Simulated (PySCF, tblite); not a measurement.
**C₅H₉GeNSe: geometry, infrared bands and NMR shifts**

Aim: predict the infrared bands and NMR shifts of C₅H₉GeNSe (`[CH3][GeH2][c]1c[se]c(C)n1`).

The runs use tblite 0.8.0 and PySCF 2.14.0, with density-fitted response routines of our own; the level of theory stands in each step. All values are computed, except where a source is named. Atoms are numbered from 0 throughout.

### 1 The starting structure

17 atoms, charge 0, multiplicity 1; geometry from: force field or distance geometry start.

Bonds of the start (Å): C0–Ge1 1.94, Ge1–C2 1.99, C2–C3 1.35, C3–Se4 1.91, Se4–C5 2.03, C5–C6 1.51, C5–N7 1.29, N7–C2 1.29, C0–H8 1.11, C0–H9 1.11, C0–H10 1.10, Ge1–H11 1.53, Ge1–H12 1.52, C3–H13 1.10, C6–H14 1.13, C6–H15 1.08, C6–H16 1.13.

### 2 Geometry optimisation with GFN2-xTB

Job settings and geometry (Å):

```
{"job": {"kind": "relax", "xc": "GFN2-xTB", "basis": "xTB"}, "charge": 0, "multiplicity": 1}
C     -2.894900     0.851500     0.313400
Ge    -1.802400     0.035800    -1.067100
C     -0.131200    -0.569100    -0.175200
C     -0.163200    -1.699600     0.567400
Se     1.612800    -1.912900     1.235200
C      2.095300    -0.212000     0.233400
C      3.408100     0.524400     0.123600
N      0.964900     0.100200    -0.295600
H     -2.917700     1.945000     0.097400
H     -2.355300     0.765300     1.282300
H     -3.904100     0.412600     0.364100
H     -2.485900    -1.177800    -1.690800
H     -1.507300     1.053700    -2.150100
H     -1.023800    -2.360000     0.756700
H      3.146200     1.527200    -0.333200
H      4.151100    -0.034700    -0.432500
H      3.800600     0.762200     1.161200
```

Launch:

```console
$ OMP_NUM_THREADS=1 python probes_run.py task.json out
```

The driver reads the jobs from task.json and runs them one after another.

What it wrote:

```text
step      E/eV     max force
  0    -632.90997    4.265
  1    -633.22108    2.054
  2    -633.33168    1.045
  3    -633.44340    0.740
  4    -633.51168    0.542
  5    -633.54350    0.523
  6    -633.57599    0.486
  7    -633.60293    0.550
  8    -633.62382    0.418
  9    -633.63236    0.222
 10    -633.63654    0.226
 11    -633.63997    0.207
 12    -633.64400    0.228
 13    -633.64827    0.217
 14    -633.65204    0.122
 15    -633.65463    0.096
 16    -633.65628    0.070
 17    -633.65754    0.079
 18    -633.65847    0.072
 19    -633.65905    0.062
 20    -633.65939    0.051
 21    -633.65967    0.041
 22    -633.66000    0.047
 23    -633.66040    0.055
 24    -633.66080    0.065
 25    -633.66110    0.046
 26    -633.66127    0.030
 27    -633.66139    0.025
 28    -633.66151    0.036
 29    -633.66166    0.043
 30    -633.66186    0.042
 31    -633.66210    0.052
 32    -633.66235    0.045
 33    -633.66261    0.041
 34    -633.66292    0.072
 35    -633.66336    0.090
 36    -633.66395    0.080
 37    -633.66453    0.068
 38    -633.66497    0.046
 39    -633.66531    0.058
 40    -633.66565    0.068
 41    -633.66598    0.054
 42    -633.66622    0.029
 43    -633.66640    0.031
 44    -633.66656    0.034
 45    -633.66676    0.048
 46    -633.66695    0.043
 47    -633.66709    0.028
 48    -633.66721    0.023
 49    -633.66734    0.032
 50    -633.66747    0.035
 51    -633.66761    0.040
 52    -633.66773    0.037
 53    -633.66785    0.026
 54    -633.66795    0.029
 55    -633.66805    0.024
 56    -633.66816    0.035
 57    -633.66831    0.040
 58    -633.66851    0.040
 59    -633.66875    0.048
 60    -633.66899    0.040
 61    -633.66927    0.048
 62    -633.66972    0.065
 63    -633.67044    0.085
 64    -633.67122    0.130
 65    -633.67250    0.159
 66    -633.67421    0.117
 67    -633.67799    0.230
 68    -633.67740    0.198
 69    -633.68164    0.119
 70    -633.68360    0.259
 71    -633.68623    0.148
 72    -633.68961    0.102
 73    -633.69304    0.164
 74    -633.69544    0.077
 75    -633.69677    0.149
 76    -633.69824    0.077
 77    -633.69910    0.077
 78    -633.70095    0.109
 79    -633.70196    0.105
 80    -633.70358    0.107
 81    -633.70554    0.094
 82    -633.70714    0.070
 83    -633.70694    0.225
 84    -633.70861    0.057
 85    -633.70904    0.053
 86    -633.71018    0.053
 87    -633.71066    0.056
 88    -633.71130    0.058
 89    -633.71161    0.051
 90    -633.71201    0.042
 91    -633.71241    0.053
 92    -633.71293    0.075
 93    -633.71350    0.083
 94    -633.71393    0.080
 95    -633.71432    0.060
 96    -633.71460    0.046
 97    -633.71509    0.036
 98    -633.71543    0.043
 99    -633.71604    0.057
100    -633.71644    0.050
101    -633.71681    0.042
102    -633.71717    0.046
103    -633.71756    0.047
104    -633.71787    0.069
105    -633.71820    0.038
106    -633.71856    0.035
107    -633.71897    0.050
108    -633.71934    0.055
109    -633.71969    0.041
110    -633.71994    0.035
111    -633.72016    0.032
112    -633.72034    0.043
113    -633.72046    0.029
114    -633.72051    0.015
115    -633.72056    0.017
116    -633.72061    0.022
117    -633.72068    0.022
118    -633.72076    0.020
119    -633.72085    0.020
120    -633.72095    0.025
121    -633.72103    0.027
122    -633.72108    0.018
123    -633.72110    0.009
```

Relaxation path: (not every step is listed)

```tsv
step	energy from step 0 (eV)	largest force (eV/Å)
0	0.0000	4.2649
1	-0.3111	2.0535
2	-0.4217	1.0454
3	-0.5334	0.7403
4	-0.6017	0.5419
5	-0.6335	0.5232
6	-0.6660	0.4863
7	-0.6930	0.5497
8	-0.7138	0.4182
19	-0.7491	0.0624
30	-0.7519	0.0424
41	-0.7560	0.0538
52	-0.7578	0.0370
63	-0.7605	0.0854
74	-0.7855	0.0772
85	-0.7991	0.0531
96	-0.8046	0.0456
107	-0.8090	0.0495
118	-0.8108	0.0202
119	-0.8109	0.0202
120	-0.8110	0.0255
121	-0.8111	0.0274
122	-0.8111	0.0182
123	-0.8111	0.0086
```

Close pairs (by a distance rule), those that changed most:

```tsv
bond	before (Å)	after (Å)	change (Å)
Se4–C5	2.032	1.919	-0.113
C2–N7	1.290	1.360	+0.070
C3–Se4	1.909	1.862	-0.047
C6–H14	1.133	1.087	-0.046
C6–H16	1.135	1.090	-0.045
Ge1–C2	1.989	1.946	-0.043
C0–H8	1.115	1.087	-0.028
C0–Ge1	1.940	1.968	+0.027
```

The end geometry stands in the next job.

### 3 Harmonic vibrations with GFN2-xTB

Job settings and geometry (Å):

```
{"job": {"kind": "ir", "xc": "GFN2-xTB", "basis": "xTB"}, "charge": 0, "multiplicity": 1}
C     -2.790021     1.066983     0.297694
Ge    -1.863695    -0.134659    -0.954942
C     -0.171175    -0.719695    -0.193482
C      0.124447    -1.879533     0.443191
Se     1.897651    -1.918487     1.010010
C      1.952695    -0.176538     0.207535
C      3.192929     0.638686     0.190576
N      0.839722     0.183718    -0.302076
H     -2.134152     1.885814     0.582135
H     -3.077114     0.532148     1.199805
H     -3.686273     1.484600    -0.152786
H     -2.706862    -1.341881    -1.268677
H     -1.555359     0.564739    -2.243720
H     -0.546872    -2.701015     0.618179
H      2.999295     1.575164    -0.326299
H      3.990551     0.102729    -0.323232
H      3.527233     0.849258     1.206178
```

What it wrote:

```text
mode    cm-1     km/mol
  1      14.9      0.59
  2      48.1      0.65
  3      71.5      0.11
  4     106.2      0.05
  5     143.7      0.44
  6     179.4      6.81
  7     218.1      0.26
  8     236.6      5.34
  9     265.0      8.97
 10     405.6     39.64
 11     436.1      1.60
 12     461.2      4.03
 13     513.7     15.24
 14     570.5     23.09
 15     589.1     42.57
 16     610.8     32.80
 17     663.2    201.94
 18     694.4     10.42
 19     730.6      7.26
 20     796.1    348.77
 21     821.5     67.66
 22     830.7    104.13
 23     866.9     17.55
 24     982.8     37.74
 25    1013.0      7.13
 26    1049.7      8.33
 27    1111.6    192.89
 28    1259.8     35.81
 29    1321.7      3.37
 30    1384.2     17.07
 31    1442.4     41.28
 32    1452.8     14.53
 33    1453.5     12.83
 34    1456.2      0.34
 35    1456.6      0.25
 36    1575.7    129.12
 37    1954.9    315.29
 38    2032.6    415.98
 39    2998.5     10.85
 40    3010.0      5.19
 41    3011.9     21.97
 42    3016.8     15.28
 43    3020.3     26.35
 44    3047.0      7.68
 45    3107.4     12.80
```

The strongest bands and the atoms that carry them (share of the mass-weighted mode):

```tsv
cm⁻¹	km/mol	atoms
663	201.9	H12 39 %, H11 32 %
796	348.8	H10 31 %, H11 17 %, H12 15 %, C0 12 %
822	67.7	H8 30 %, H9 29 %, C0 17 %, H11 12 %
831	104.1	H12 41 %, H11 38 %, H10 10 %
1112	192.9	C5 45 %, H14 22 %, C6 19 %
1576	129.1	C5 61 %, N7 33 %
1955	315.3	H11 80 %, H12 19 %
2033	416.0	H12 80 %, H11 19 %
```

### 4 NMR shieldings: PBE0/pcSseg-1

The job, as its differences from that of step 3:

```diff
@@ -1,2 +1,2 @@
-{"job": {"kind": "ir", "xc": "GFN2-xTB", "basis": "xTB"}, "charge": 0, "multiplicity": 1}
+{"job": {"kind": "nmr", "xc": "PBE0", "basis": "pcSseg-1"}, "charge": 0, "multiplicity": 1}
 C     -2.790021     1.066983     0.297694
```

Method: GIAO PBE0/pcSseg-1 NMR shielding, non-relativistic, gas phase.

What it wrote:

```text
coarse grid: 68016 points
cycle   1  E = -4727.7935989362  dE = -5.519e-01  |g| = 1.162e+00  |ddm| = 4.197e+00
cycle   2  E = -4727.6818802396  dE =  1.117e-01  |g| = 1.220e+00  |ddm| = 1.411e+00
cycle   3  E = -4727.8594764903  dE = -1.776e-01  |g| = 3.870e-01  |ddm| = 1.264e+00
cycle   4  E = -4727.8939228138  dE = -3.445e-02  |g| = 1.328e-01  |ddm| = 4.913e-01
cycle   5  E = -4727.8974017358  dE = -3.479e-03  |g| = 2.338e-02  |ddm| = 1.314e-01
cycle   6  E = -4727.8974842867  dE = -8.255e-05  |g| = 1.305e-02  |ddm| = 2.955e-02
cycle   7  E = -4727.8975271301  dE = -4.284e-05  |g| = 3.252e-03  |ddm| = 1.459e-02
cycle   8  E = -4727.8975296547  dE = -2.525e-06  |g| = 1.127e-03  |ddm| = 3.918e-03
final grid: 141496 points
cycle   9  E = -4727.8974979266  dE =  3.882e-07  |g| = 1.743e-03  |ddm| = 3.141e-03
cycle  10  E = -4727.8974964298  dE =  1.497e-06  |g| = 2.965e-03  |ddm| = 4.193e-03
cycle  11  E = -4727.8974986327  dE = -2.203e-06  |g| = 3.392e-04  |ddm| = 2.826e-03
cycle  12  E = -4727.8974986617  dE = -2.901e-08  |g| = 3.376e-05  |ddm| = 2.985e-04
cycle  13  E = -4727.8974986620  dE = -2.792e-10  |g| = 8.859e-06  |ddm| = 3.566e-05
converged SCF energy = -4727.8974986620

GIAO shielding tensors (ppm)
atom      isotropic    diamagn.    paramagn.     s11        s22        s33       span
  0 C      191.150     250.327     -59.177    184.553    190.830    198.068     13.515
  1 Ge    1488.500    2753.670   -1265.170   1434.242   1484.360   1546.899    112.658
  2 C       31.821     258.779    -226.958    -46.840     39.215    103.086    149.926
  3 C       43.517     256.872    -213.355    -49.764     63.494    116.821    166.585
  4 Se    1032.764    3000.466   -1967.703    452.648   1285.131   1360.512    907.864
  5 C        2.681     260.487    -257.806    -59.767     -5.114     72.925    132.692
  6 C      161.630     246.575     -84.945    143.421    149.116    192.351     48.930
  7 N     -102.361     333.839    -436.200   -359.388   -111.392    163.696    523.084
  8 H       31.034      31.505      -0.472     25.280     29.463     38.358     13.078
  9 H       31.319      29.994       1.325     26.033     29.034     38.889     12.856
 10 H       31.393      27.373       4.021     26.188     27.362     40.631     14.443
 11 H       27.304      29.076      -1.772     20.307     22.954     38.650     18.343
 12 H       27.087      28.995      -1.908     20.291     22.353     38.618     18.326
 13 H       24.057      32.602      -8.544     20.225     23.853     28.094      7.869
 14 H       28.648      29.007      -0.360     23.563     27.579     34.800     11.237
 15 H       28.684      27.240       1.444     23.757     27.812     34.482     10.725
 16 H       28.686      27.962       0.724     23.968     27.680     34.410     10.442
```

It took 1.7 min on 1 thread of Intel Xeon at 2.70GHz, shared host; peak memory 1.1 GiB.

Shifts follow as δ = σ(reference) − σ, with reference shieldings (ppm) from runs at the same level and on the same kind of geometry: ¹H TMS 31.72, ¹³C TMS 186.9, ¹⁵N NH3 267.7, ⁷⁷Se Me2Se 1758, ⁷³Ge GeMe4 1331. The references are single molecules in the gas phase, so shifts against H2O, NH3, PH3, H3PO4 or CFCl3 are not on the usual liquid scales and can be off by tens of ppm. Atoms listed in one row are averaged.

```tsv
atoms	environment	σ (ppm)	δ (ppm)
C5	substituted aromatic carbon next to a ring nitrogen	2.7	184.2
C2	substituted aromatic carbon next to a ring nitrogen	31.8	155.1
C3	aromatic CH next to the ring selenium	43.5	143.4
C6	methyl carbon on an aromatic ring	161.6	25.3
C0	methyl carbon bonded to Ge	191.2	-4.2
H13	hydrogen on an aromatic CH next to the ring selenium	24.06	7.66
H11, H12	hydrogen on a germanium bonded to 2 C	27.20	4.52
H14, H15, H16	hydrogen on a methyl carbon on an aromatic ring	28.67	3.04
H8, H9, H10	hydrogen on a methyl carbon bonded to Ge	31.25	0.47
Ge1	germanium bonded to 2 C, 2 H	1489	-158
Se4	selenium bonded to 2 C, in a 5-membered ring	1033	726
N7	pyridine-type nitrogen of an azole	-102.4	370.1
```

The run also stored atomic charges by several schemes (e):

```tsv
atoms	Mulliken	IAO	Hirshfeld	ESP fit
C0	-0.55	-0.68	-0.20	-0.49
Ge1	0.57	0.67	0.34	0.50
C2	-0.16	-0.16	-0.07	0.06
C3	-0.24	-0.35	-0.11	-0.38
Se4	0.13	0.28	0.11	0.03
C5	-0.10	0.02	0.05	0.33
C6	-0.15	-0.44	-0.12	-0.37
N7	-0.40	-0.28	-0.17	-0.43
```

Mayer bond orders: C0–Ge1 1.00, Ge1–C2 0.80, C2–C3 1.54, C3–Se4 1.21, Se4–C5 1.08, C5–C6 1.03, C5–N7 1.73, N7–C2 1.18.

Ring of atoms C2, C3, Se4, C5, N7: NICS(0) -11.2, NICS(1) -10.8, NICS(1)zz -23.0 ppm (means of both faces).

### 5 What came out

| quantity | value |
| --- | --- |
| strongest single infrared mode (GFN2-xTB) | 2033 cm⁻¹, 416 km/mol |
| zero-point energy (GFN2-xTB) | 75.0 kcal/mol |
| ¹³C shifts against TMS (PBE0/pcSseg-1) | 184.2, 155.1, 143.4, 25.3, -4.2 ppm |
| ¹H shifts against TMS (PBE0/pcSseg-1, means over atoms taken as alike) | 7.66, 4.52, 3.04, 0.47 ppm |
| ⁷³Ge shifts against GeMe4 (PBE0/pcSseg-1) | -158 ppm |
| ⁷⁷Se shifts against Me2Se (PBE0/pcSseg-1) | 726 ppm |
| ¹⁵N shifts against NH3 (PBE0/pcSseg-1) | 370.1 ppm |

What this shows: Relaxing lowered the energy by 0.811 eV in 123 steps; the close pair that moved most is Se4–C5, from 2.032 to 1.919 Å. No mode is imaginary among the 45: a minimum at this level. The strongest single mode, at 2033 cm⁻¹, moves mainly H12. Unscaled tight-binding wavenumbers are off by several per cent, some by more. Its intensities can rank the bands wrongly. At PBE0/pcSseg-1: The widest tensor belongs to Se4: span 908 ppm, with a paramagnetic part of -1968 ppm. NICS(1)zz of -23 ppm above the planar ring from C2 marks a diatropic (aromatic) ring current. Spin-orbit coupling is left out, which matters for shieldings and couplings at and beside the heavy atoms.
